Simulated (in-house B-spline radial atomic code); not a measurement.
# Ar¹⁰⁺: excited configurations

Wanted: excitation energies of Ar¹⁰⁺ as differences of total energies (ΔSCF).

Program: in-house B-spline radial atomic code version 1. Level of theory: non-relativistic Hartree-Fock, average of configuration, point nucleus, basis-set limit. These are calculated values, not measurements, unless marked.

## 1. The system

```
element       : argon (Z = 18)
charge        : +10
electrons     : 8
configuration : [He] 2s2 2p4
Hamiltonian   : non-relativistic
nucleus       : point
```

Outer shells as boxes (Hund's rule):

[He] 2s2 2p4
```
[He] core
2s [↑↓]
2p [↑↓][↑ ][↑ ]
```

The boxes draw the filling by Hund's rule, which heavy ions in jj coupling don't follow; these runs average over all states of the configuration.

Settings of the run:

```ini
Z = 18
electrons = 8.0
configuration = [He] 2s2 2p4
hamiltonian = nr
method = hf
spin_polarised = False
```

From the earlier run of the reference: total energy -472.766489 hartree. Levels, eight at most:

| orbital | occupation | energy (eV) | <r> (bohr) |
| --- | --- | --- | --- |
| 1s | 2 | -3559.45 | 0.08584 |
| 2s | 2 | -605.24 | 0.3929 |
| 2p | 4 | -547.53 | 0.3481 |

## 2. Run with [He] 2p4 3s1 4p1

Settings of the run:

```ini
Z = 18
electrons = 8.0
configuration = [He] 2p4 3s1 4p1
hamiltonian = nr
method = hf
spin_polarised = False
```

Main fields of the result record, rounded:

```text
{
  "status": "converged",
  "iterations": 7,
  "energy [hartree]": {"total": -439.911542667, "kinetic": 439.911536761, "nuclear": -947.712744117, "coulomb": 83.7866341556, "exact_exchange": -15.8969694671},
  "orbitals [hartree, bohr; first row names the columns]": [
    ["name", "occ", "eps", "<r>"],
    ["1s", 2.0, -134.40619, 0.085818],
    ["2p", 4.0, -22.510889, 0.33404],
    ["3s", 1.0, -8.8953557, 0.96169],
    ["4p", 1.0, -4.2705871, 1.8549]
  ],
  "sum_r [bohr^k]": {"-1": 52.65071, "1": 4.324368, "2": 5.500316},
  "energy_minus_base [hartree]": 32.8549467
}
```

It took 0.05 s on 1 thread, shared host.

energy_minus_base is the energy less that of the reference run.

## 3. Run with [He] 2s1 2p3 3s1 4f1

Settings of the run:

```ini
Z = 18
electrons = 8.0
configuration = [He] 2s1 2p3 3s1 4f1
hamiltonian = nr
method = hf
spin_polarised = False
```

Results of the run:

```text
{
  "status": "converged",
  "iterations": 13,
  "energy [hartree]": {"total": -441.834122413, "kinetic": 441.834122392, "nuclear": -949.854952256, "coulomb": 80.9339935223, "exact_exchange": -14.7472860713},
  "orbitals [hartree, bohr; first row names the columns]": [
    ["name", "occ", "eps", "<r>"],
    ["1s", 2.0, -134.81736, 0.08573],
    ["2s", 1.0, -23.673888, 0.36256],
    ["2p", 3.0, -22.81555, 0.33192],
    ["3s", 1.0, -10.055835, 0.97213],
    ["4f", 1.0, -3.836326, 1.5955]
  ],
  "sum_r [bohr^k]": {"-1": 52.76972, "1": 4.09742, "2": 4.4613},
  "energy_minus_base [hartree]": 30.932367
}
```

Wall time 0.14 s (1 thread, shared host).

## 4. Run with [He] 2p4 3p1 3d1

Settings of the run:

```ini
Z = 18
electrons = 8.0
configuration = [He] 2p4 3p1 3d1
hamiltonian = nr
method = hf
spin_polarised = False
```

Results of the run:

```text
{
  "status": "converged",
  "iterations": 8,
  "energy [hartree]": {"total": -442.417581702, "kinetic": 442.417582632, "nuclear": -956.829036508, "coulomb": 87.9996603329, "exact_exchange": -16.0057881582},
  "orbitals [hartree, bohr; first row names the columns]": [
    ["name", "occ", "eps", "<r>"],
    ["1s", 2.0, -133.76857, 0.085824],
    ["2p", 4.0, -21.88968, 0.33475],
    ["3p", 1.0, -7.9962706, 0.96198],
    ["3d", 1.0, -7.3315855, 0.85843]
  ],
  "sum_r [bohr^k]": {"-1": 53.15717, "1": 3.33107, "2": 2.475657},
  "energy_minus_base [hartree]": 30.3489077
}
```

It took 0.07 s on 1 thread, shared host.

## 5. Configuration [He] 2s1 2p3 3p1 3d1

Settings of the run:

```ini
Z = 18
electrons = 8.0
configuration = [He] 2s1 2p3 3p1 3d1
hamiltonian = nr
method = hf
spin_polarised = False
```

Results of the run:

```text
{
  "status": "converged",
  "iterations": 8,
  "energy [hartree]": {"total": -444.710374509, "kinetic": 444.710375184, "nuclear": -959.667719999, "coulomb": 85.147209491, "exact_exchange": -14.9002391847},
  "orbitals [hartree, bohr; first row names the columns]": [
    ["name", "occ", "eps", "<r>"],
    ["1s", 2.0, -134.14764, 0.085737],
    ["2s", 1.0, -24.154712, 0.38123],
    ["2p", 3.0, -22.219879, 0.33219],
    ["3p", 1.0, -8.0132301, 0.96108],
    ["3d", 1.0, -7.3405505, 0.85664]
  ],
  "sum_r [bohr^k]": {"-1": 53.31487, "1": 3.367003, "2": 2.496227},
  "energy_minus_base [hartree]": 28.0561149
}
```

Wall time 0.08 s (1 thread, shared host).

## 6. The excitation energies

| net move | configuration | energy above the reference (eV) | largest <r> (bohr) |
| --- | --- | --- | --- |
| 2p, 2s → 3d, 3p | [He] 2s1 2p3 3p1 3d1 | 763.45 | 0.961 |
| 2×2s → 3d, 3p | [He] 2p4 3p1 3d1 | 825.84 | 0.962 |
| 2p, 2s → 3s, 4f | [He] 2s1 2p3 3s1 4f1 | 841.71 | 1.60 |
| 2×2s → 3s, 4p | [He] 2p4 3s1 4p1 | 894.03 | 1.85 |

**Reading.** The energies run from 763.45 eV (2p, 2s → 3d, 3p) to 894.03 eV (2×2s → 3s, 4p). 4 of them lie more than 2 % above the ionisation threshold that Koopmans' theorem gives (547.53 eV), where such states can decay by emitting an electron. Two partly filled shells share a symmetry and can mix in the average, which may lower the energy, for: 2p, 2s → 3d, 3p; 2×2s → 3d, 3p; 2p, 2s → 3s, 4f; 2×2s → 3s, 4p. These are averages over configurations, without correlation, not spectroscopic levels.
